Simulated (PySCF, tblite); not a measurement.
# C₆H₁₁BO₂S: geometry, infrared bands and NMR shifts

Wanted: the infrared bands and NMR shifts of C₆H₁₁BO₂S (`CC(C)(C)OB(O)C=C=S`), by calculation.

Programs: tblite 0.8.0 and PySCF 2.14.0, with density-fitted response routines of our own. Each step states its level of theory. These are calculated values for one molecule in the gas phase, unless marked as measured. Atoms count from 0, in the outputs and in this text.

## (1) The starting structure

21 atoms, charge 0, multiplicity 1; geometry from: force field or distance geometry start.

Bonds of the start (Å): C0–C1 1.52, C1–C2 1.56, C1–C3 1.55, C1–O4 1.42, O4–B5 1.48, B5–O6 1.46, B5–C7 1.58, C7–C8 1.30, C8–S9 1.61, C0–H10 1.12, C0–H11 1.12, C0–H12 1.10, C2–H13 1.11, C2–H14 1.13, C2–H15 1.11, C3–H16 1.12, C3–H17 1.12, C3–H18 1.12, O6–H19 0.98, C7–H20 1.07.

## (2) Geometry optimisation with GFN2-xTB

The job: settings as JSON, then the geometry in Å.

```
{"job": {"kind": "relax", "xc": "GFN2-xTB", "basis": "xTB"}, "charge": 0, "multiplicity": 1}
C     -1.811700     0.895800    -0.999800
C     -0.798200     0.240500    -0.074700
C     -0.031300     1.358600     0.688100
C     -1.570500    -0.643200     0.931200
O      0.068900    -0.534400    -0.895200
B      1.134600    -1.261700    -0.179000
O      0.871800    -2.589100     0.359600
C      2.602300    -0.687600    -0.112300
C      2.918800     0.400100    -0.746200
S      3.302500     1.755600    -1.523900
H     -2.542300     1.524100    -0.429800
H     -2.396300     0.121200    -1.552700
H     -1.309800     1.545000    -1.733000
H      0.538500     1.985100    -0.034700
H     -0.759700     2.027900     1.226300
H      0.658700     0.948000     1.450400
H     -0.895600    -1.045800     1.731300
H     -2.044000    -1.511800     0.411800
H     -2.365800    -0.061600     1.455200
H      1.060300    -3.208500    -0.382300
H      3.360200    -1.241300     0.409200
```

Command:

```sh
$ OMP_NUM_THREADS=1 python probes_run.py task.json out
```

This one command runs all jobs of the session in turn.

The log of the run:

```text
step      E/eV     max force
  0    -845.34591    2.806
  1    -845.68236    3.107
  2    -845.83889    1.287
  3    -845.89537    0.853
  4    -845.93280    0.468
  5    -845.94391    0.294
  6    -845.95792    0.243
  7    -845.96950    0.291
  8    -845.97876    0.204
  9    -845.98443    0.161
 10    -845.98977    0.156
 11    -845.99537    0.213
 12    -846.00135    0.220
 13    -846.00817    0.242
 14    -846.01877    0.363
 15    -846.03696    0.719
 16    -846.06382    0.935
 17    -846.12932    1.058
 18    -846.19015    0.574
 19    -846.03047    3.421
 20    -846.24211    0.527
 21    -846.25966    0.285
 22    -846.28559    0.715
 23    -846.29652    0.370
 24    -846.30843    0.216
 25    -846.31600    0.218
 26    -846.32767    0.185
 27    -846.33301    0.170
 28    -846.33732    0.136
 29    -846.34126    0.140
 30    -846.34554    0.151
 31    -846.35070    0.173
 32    -846.35584    0.175
 33    -846.36019    0.169
 34    -846.36398    0.170
 35    -846.36768    0.184
 36    -846.37227    0.199
 37    -846.37853    0.217
 38    -846.38608    0.234
 39    -846.39389    0.199
 40    -846.40207    0.191
 41    -846.41117    0.326
 42    -846.42278    0.415
 43    -846.43607    0.386
 44    -846.44742    0.240
 45    -846.45683    0.234
 46    -846.46694    0.263
 47    -846.48085    0.400
 48    -846.49693    0.465
 49    -846.51055    0.427
 50    -846.52371    0.316
 51    -846.51994    1.011
 52    -846.54293    0.238
 53    -846.54988    0.151
 54    -846.56027    0.226
 55    -846.56455    0.218
 56    -846.56897    0.164
 57    -846.57208    0.128
 58    -846.57433    0.170
 59    -846.57652    0.146
 60    -846.57987    0.135
 61    -846.58365    0.117
 62    -846.58652    0.121
 63    -846.58867    0.121
 64    -846.59133    0.143
 65    -846.59440    0.149
 66    -846.59749    0.146
 67    -846.60014    0.118
 68    -846.60215    0.076
 69    -846.60344    0.075
 70    -846.60436    0.077
 71    -846.60536    0.085
 72    -846.60638    0.068
 73    -846.60745    0.060
 74    -846.60847    0.102
 75    -846.60945    0.111
 76    -846.61031    0.098
 77    -846.61103    0.067
 78    -846.61173    0.058
 79    -846.61243    0.068
 80    -846.61304    0.069
 81    -846.61366    0.061
 82    -846.61434    0.071
 83    -846.61507    0.065
 84    -846.61582    0.064
 85    -846.61642    0.042
 86    -846.61682    0.043
 87    -846.61712    0.042
 88    -846.61744    0.054
 89    -846.61782    0.048
 90    -846.61825    0.058
 91    -846.61868    0.059
 92    -846.61912    0.057
 93    -846.61960    0.046
 94    -846.62011    0.055
 95    -846.62066    0.059
 96    -846.62128    0.072
 97    -846.62193    0.080
 98    -846.62257    0.067
 99    -846.62316    0.060
100    -846.62371    0.067
101    -846.62432    0.064
102    -846.62513    0.067
103    -846.62602    0.059
104    -846.62673    0.072
105    -846.62724    0.059
106    -846.62784    0.056
107    -846.62863    0.058
108    -846.62919    0.043
109    -846.62946    0.035
110    -846.62962    0.033
111    -846.62977    0.028
112    -846.63000    0.041
113    -846.63033    0.075
114    -846.63071    0.084
115    -846.63118    0.075
116    -846.63178    0.055
117    -846.63250    0.053
118    -846.63323    0.066
119    -846.63388    0.084
120    -846.63440    0.079
121    -846.63486    0.047
122    -846.63520    0.053
123    -846.63548    0.043
124    -846.63575    0.045
125    -846.63597    0.056
126    -846.63620    0.039
127    -846.63651    0.052
128    -846.63694    0.053
129    -846.63745    0.052
130    -846.63787    0.048
131    -846.63813    0.050
132    -846.63835    0.037
133    -846.63855    0.044
134    -846.63874    0.025
135    -846.63883    0.015
136    -846.63889    0.017
137    -846.63895    0.015
138    -846.63904    0.018
139    -846.63913    0.020
140    -846.63922    0.026
141    -846.63932    0.028
142    -846.63947    0.029
143    -846.63971    0.031
144    -846.64001    0.034
145    -846.64034    0.036
146    -846.64068    0.048
147    -846.64101    0.042
148    -846.64127    0.060
149    -846.64154    0.044
150    -846.64179    0.034
151    -846.64217    0.050
152    -846.64259    0.060
153    -846.64348    0.081
154    -846.64431    0.056
155    -846.64504    0.086
156    -846.64544    0.091
157    -846.64603    0.185
158    -846.64718    0.111
159    -846.64894    0.106
160    -846.65131    0.159
161    -846.65245    0.134
162    -846.65380    0.077
163    -846.65522    0.137
164    -846.65610    0.048
165    -846.65668    0.060
166    -846.65705    0.058
167    -846.65739    0.049
168    -846.65799    0.045
169    -846.65853    0.043
170    -846.65904    0.075
171    -846.65954    0.081
172    -846.66002    0.076
173    -846.66051    0.062
174    -846.66116    0.061
175    -846.66201    0.064
176    -846.66327    0.094
177    -846.66511    0.102
178    -846.66776    0.113
179    -846.67108    0.188
180    -846.67097    0.526
181    -846.67704    0.243
182    -846.67946    0.175
183    -846.68347    0.198
184    -846.68474    0.358
185    -846.68749    0.172
186    -846.68914    0.096
187    -846.69056    0.112
188    -846.69194    0.099
189    -846.69334    0.081
190    -846.69496    0.068
191    -846.69613    0.135
192    -846.69717    0.144
193    -846.69833    0.071
194    -846.69942    0.073
195    -846.70032    0.069
196    -846.70147    0.067
197    -846.70240    0.056
198    -846.70315    0.081
199    -846.70390    0.066
200    -846.70457    0.063
201    -846.70540    0.057
202    -846.70597    0.053
203    -846.70649    0.057
204    -846.70675    0.050
205    -846.70693    0.056
206    -846.70708    0.038
207    -846.70723    0.047
208    -846.70738    0.042
209    -846.70753    0.053
210    -846.70780    0.056
211    -846.70819    0.076
212    -846.70868    0.071
213    -846.70908    0.089
214    -846.70939    0.056
215    -846.70960    0.112
216    -846.70998    0.056
217    -846.71036    0.045
218    -846.71059    0.044
219    -846.71077    0.044
220    -846.71095    0.049
221    -846.71110    0.021
222    -846.71117    0.030
223    -846.71124    0.018
224    -846.71129    0.017
225    -846.71132    0.022
226    -846.71135    0.020
227    -846.71138    0.006
```

Step by step: (not every step is listed)

```csv
step,energy from step 0 (eV),largest force (eV/Å)
0,0.0000,2.8059
1,-0.3365,3.1070
2,-0.4930,1.2867
3,-0.5495,0.8529
4,-0.5869,0.4676
5,-0.5980,0.2942
6,-0.6120,0.2431
7,-0.6236,0.2908
8,-0.6328,0.2039
29,-0.9954,0.1402
50,-1.1778,0.3163
71,-1.2595,0.0853
92,-1.2732,0.0575
113,-1.2844,0.0748
134,-1.2928,0.0250
155,-1.2991,0.0861
176,-1.3174,0.0939
197,-1.3565,0.0559
218,-1.3647,0.0436
222,-1.3653,0.0297
223,-1.3653,0.0183
224,-1.3654,0.0165
225,-1.3654,0.0225
226,-1.3654,0.0197
227,-1.3655,0.0064
```

Distances of close pairs at the start and the end, largest changes first:

```csv
bond,before (Å),after (Å),change (Å)
O4–B5,1.476,1.337,-0.138
B5–O6,1.456,1.366,-0.090
C8–S9,1.609,1.555,-0.054
C2–H14,1.126,1.086,-0.040
C3–H16,1.121,1.087,-0.034
C0–H10,1.120,1.087,-0.033
C3–H17,1.117,1.086,-0.031
C0–H11,1.117,1.086,-0.031
```

The final coordinates are the input of the step that follows.

## (3) Harmonic vibrations with GFN2-xTB

The job: settings as JSON, then the geometry in Å.

```
{"job": {"kind": "ir", "xc": "GFN2-xTB", "basis": "xTB"}, "charge": 0, "multiplicity": 1}
C     -1.622730     0.385186    -0.959854
C     -0.741878     0.461126     0.289166
C     -0.694122     1.896398     0.820619
C     -1.263025    -0.489309     1.369185
O      0.608622     0.128797    -0.043724
B      1.069666    -1.019479    -0.550838
O      0.269411    -2.090384    -0.832087
C      2.624617    -1.097877    -0.820549
C      3.417560    -0.104182    -0.569027
S      4.279875     1.144687    -0.231497
H     -2.630783     0.716730    -0.726429
H     -1.659132    -0.637419    -1.324738
H     -1.212650     1.021195    -1.741014
H     -0.307255     2.562015     0.053693
H     -1.688101     2.224384     1.110872
H     -0.035066     1.948619     1.683182
H     -0.618206    -0.445736     2.243770
H     -1.270302    -1.507479     0.990797
H     -2.271971    -0.208668     1.658708
H      0.704908    -2.859315    -1.194490
H      3.031642    -2.012348    -1.226216
```

The log of the run:

```text
mode    cm-1     km/mol
  1      27.2      0.13
  2      50.7      0.18
  3      74.5      0.01
  4     105.2      4.77
  5     145.6      1.15
  6     160.8      0.00
  7     224.6      0.04
  8     227.9      0.24
  9     254.4      2.85
 10     286.5      3.92
 11     329.6      4.07
 12     355.9      0.07
 13     362.9      4.43
 14     402.9      0.08
 15     433.2      0.04
 16     448.0      1.72
 17     464.2     98.29
 18     505.7      8.87
 19     563.2      0.49
 20     628.3    136.84
 21     718.6      5.31
 22     804.5      9.45
 23     890.9     11.29
 24     936.7    215.00
 25     947.8      1.53
 26     949.5      0.75
 27     960.0      0.13
 28     980.5     33.05
 29    1032.4      0.39
 30    1033.7      0.46
 31    1095.3    140.01
 32    1167.3    752.80
 33    1207.3    140.74
 34    1244.2     42.41
 35    1254.8     97.62
 36    1314.1    459.21
 37    1389.4     11.49
 38    1391.7      6.69
 39    1411.6      7.88
 40    1467.9      0.05
 41    1482.7      0.95
 42    1486.1      2.71
 43    1487.9      1.71
 44    1488.4      0.41
 45    1506.1      6.09
 46    1885.2    824.19
 47    3035.8     16.50
 48    3038.2      7.12
 49    3040.1      0.26
 50    3041.9      7.52
 51    3042.7     10.51
 52    3046.6     53.83
 53    3049.5     32.40
 54    3051.0     83.89
 55    3054.3      3.06
 56    3058.6     33.48
 57    3654.5     15.77
```

The strongest bands and the atoms that carry them (share of the mass-weighted mode):

```csv
cm⁻¹,km/mol,atoms
464,98.3,"H19 57 %, H20 14 %, O6 10 %"
628,136.8,"H20 39 %, B5 29 %, C7 25 %"
937,215.0,"H20 27 %, H19 27 %, S9 14 %, C7 14 %"
1095,140.0,"H20 47 %, B5 21 %, O6 14 %"
1167,752.8,"B5 44 %, C7 25 %"
1207,140.7,C1 47 %
1314,459.2,"B5 63 %, O4 25 %"
1885,824.2,"C8 68 %, C7 28 %"
```

## (4) NMR shieldings: PBE0/pcSseg-1

The job, as its differences from that of step 3:

```diff
@@ -1,2 +1,2 @@
-{"job": {"kind": "ir", "xc": "GFN2-xTB", "basis": "xTB"}, "charge": 0, "multiplicity": 1}
+{"job": {"kind": "nmr", "xc": "PBE0", "basis": "pcSseg-1"}, "charge": 0, "multiplicity": 1}
 C     -1.622730     0.385186    -0.959854
```

With the program's defaults for keys left out, this is: GIAO PBE0/pcSseg-1 NMR shielding, non-relativistic, gas phase.

The log of the run:

```text
coarse grid: 18224 points
cycle   1  E = -807.9033146564  dE =  1.386e+00  |g| = 9.143e-01  |ddm| = 4.137e+00
cycle   2  E = -807.7513429634  dE =  1.520e-01  |g| = 1.281e+00  |ddm| = 1.815e+00
cycle   3  E = -808.0637616080  dE = -3.124e-01  |g| = 1.399e-01  |ddm| = 1.230e+00
cycle   4  E = -808.0682744953  dE = -4.513e-03  |g| = 4.764e-02  |ddm| = 1.753e-01
cycle   5  E = -808.0687483399  dE = -4.738e-04  |g| = 2.154e-02  |ddm| = 4.825e-02
cycle   6  E = -808.0688500977  dE = -1.018e-04  |g| = 4.211e-03  |ddm| = 1.836e-02
cycle   7  E = -808.0688544618  dE = -4.364e-06  |g| = 1.244e-03  |ddm| = 4.962e-03
final grid: 171712 points
cycle   8  E = -808.1515657629  dE = -4.172e-05  |g| = 1.579e-02  |ddm| = 4.137e-02
cycle   9  E = -808.1514494771  dE =  1.163e-04  |g| = 2.657e-02  |ddm| = 3.391e-02
cycle  10  E = -808.1516166548  dE = -1.672e-04  |g| = 4.145e-03  |ddm| = 2.522e-02
cycle  11  E = -808.1516216954  dE = -5.041e-06  |g| = 5.588e-04  |ddm| = 4.242e-03
cycle  12  E = -808.1516217459  dE = -5.050e-08  |g| = 2.268e-04  |ddm| = 5.942e-04
cycle  13  E = -808.1516217560  dE = -1.016e-08  |g| = 6.339e-05  |ddm| = 2.216e-04
cycle  14  E = -808.1516217568  dE = -7.717e-10  |g| = 2.279e-05  |ddm| = 6.780e-05
converged SCF energy = -808.1516217568

GIAO shielding tensors (ppm)
atom      isotropic    diamagn.    paramagn.     s11        s22        s33       span
  0 C      156.603     250.503     -93.900    137.326    146.681    185.802     48.476
  1 C      110.248     239.556    -129.308     87.461     88.995    154.287     66.826
  2 C      153.133     248.396     -95.263    134.294    139.695    185.410     51.116
  3 C      156.733     250.472     -93.739    137.829    146.478    185.893     48.065
  4 O      166.964     401.304    -234.341     77.099    165.074    258.718    181.619
  5 B       72.987     197.911    -124.923     58.794     70.447     89.722     30.928
  6 O      204.083     391.499    -187.416    103.690    245.728    262.831    159.141
  7 C      134.139     269.278    -135.139     46.541    136.133    219.742    173.201
  8 C      -63.410     266.465    -329.876   -199.581    -86.996     96.346    295.926
  9 S      280.387    1058.372    -777.985     97.028    191.877    552.257    455.229
 10 H       30.665      31.653      -0.988     26.882     28.183     36.931     10.050
 11 H       29.234      32.270      -3.036     24.585     29.793     33.323      8.737
 12 H       30.387      32.227      -1.840     27.547     28.040     35.575      8.028
 13 H       30.149      31.719      -1.570     27.170     28.028     35.249      8.079
 14 H       30.746      31.284      -0.538     27.096     28.358     36.783      9.687
 15 H       30.153      31.729      -1.576     27.143     28.070     35.246      8.103
 16 H       30.387      32.200      -1.813     27.541     28.024     35.597      8.056
 17 H       29.236      32.284      -3.047     24.503     29.866     33.340      8.837
 18 H       30.669      31.642      -0.973     26.905     28.168     36.935     10.030
 19 H       28.171      32.189      -4.018     21.947     25.621     36.946     14.999
 20 H       28.293      27.606       0.687     24.721     27.964     32.195      7.474
```

Wall time 62 s (1 thread of Arm Neoverse V2, shared host); peak memory 1.1 GiB.

Shifts follow as δ = σ(reference) − σ, with reference shieldings (ppm) from runs at the same level and on the same kind of geometry: ¹H TMS 31.72, ¹³C TMS 186.9, ¹⁷O H2O 336.1, ¹¹B BF3·OEt2 100.1, ³³S CS2 504. The references are single molecules in the gas phase, so shifts against H2O, NH3, PH3, H3PO4 or CFCl3 are not on the usual liquid scales and can be off by tens of ppm. Atoms listed in one row are averaged.

```csv
atoms,environment,σ (ppm),δ (ppm),δ scaled to CDCl3
C8,cumulene carbon,-63.4,250.3,238.0
C1,fully substituted sp3 carbon bonded to O,110.2,76.7,72.9
C7,alkene CH,134.1,52.8,49.6
"C0, C2, C3",methyl carbon,155.5,31.4,28.8
H19,hydrogen on an oxygen bonded to B,28.17,3.55,–
H20,hydrogen on an alkene CH,28.29,3.42,3.33
"H10, H11, H12, H13, H14 and 4 more",hydrogen on a methyl carbon,30.18,1.54,1.55
O4,"oxygen bonded to C, B",167.0,169.1,–
O6,"oxygen bonded to B, H",204.1,132.0,–
B5,"boron bonded to C, 2 O",73.0,27.1,–
S9,thione sulfur,280,223,–
```

The scaled column applies a straight-line fit of computed shieldings to shifts measured in CDCl3, with any fitted terms for Cl, Br or S neighbours (root-mean-square error 0.16 ppm for H, 1.9 ppm for C).

Charges from the same density, by scheme (e):

```csv
atoms,Mulliken,IAO,Hirshfeld,ESP fit
"C0, C2, C3",-0.18,-0.43,-0.13,-0.58
C1,-0.22,0.25,0.11,0.79
O4,-0.49,-0.40,-0.16,-0.46
B5,0.73,0.49,0.24,0.60
O6,-0.43,-0.55,-0.23,-0.65
C7,-0.44,-0.43,-0.18,-0.52
C8,-0.05,-0.01,0.04,0.04
S9,0.01,0.09,-0.03,-0.02
```

Mayer bond orders: C0–C1 1.02, C1–C2 1.03, C1–C3 1.02, C1–O4 0.78, O4–B5 1.21, B5–O6 1.14, B5–C7 0.87, C7–C8 1.84, C8–S9 1.94.

## (5) Summary of results

| quantity | value |
| --- | --- |
| strongest single infrared mode (GFN2-xTB) | 1885 cm⁻¹, 824 km/mol |
| zero-point energy (GFN2-xTB) | 102.5 kcal/mol |
| ¹³C shifts against TMS (PBE0/pcSseg-1, means over atoms taken as alike) | 250.3, 76.7, 52.8, 31.4 ppm |
| ¹H shifts against TMS (PBE0/pcSseg-1, means over atoms taken as alike) | 3.55, 3.42, 1.54 ppm |
| ¹⁷O shifts against H2O (PBE0/pcSseg-1) | 169.1, 132.0 ppm |
| ¹¹B shifts against BF3·OEt2 (PBE0/pcSseg-1) | 27.1 ppm |
| ³³S shifts against CS2 (PBE0/pcSseg-1) | 223 ppm |

What this shows: Relaxing lowered the energy by 1.365 eV in 227 steps; the close pair that moved most is O4–B5, from 1.476 to 1.337 Å. All 57 modes are real, so the xTB geometry is a minimum. The strongest single mode, at 1885 cm⁻¹, moves mainly C8. Unscaled tight-binding wavenumbers are off by several per cent, some by more. Its intensities can rank the bands wrongly. At PBE0/pcSseg-1: The largest span, 455 ppm, is at S9, where the paramagnetic term is -778 ppm.
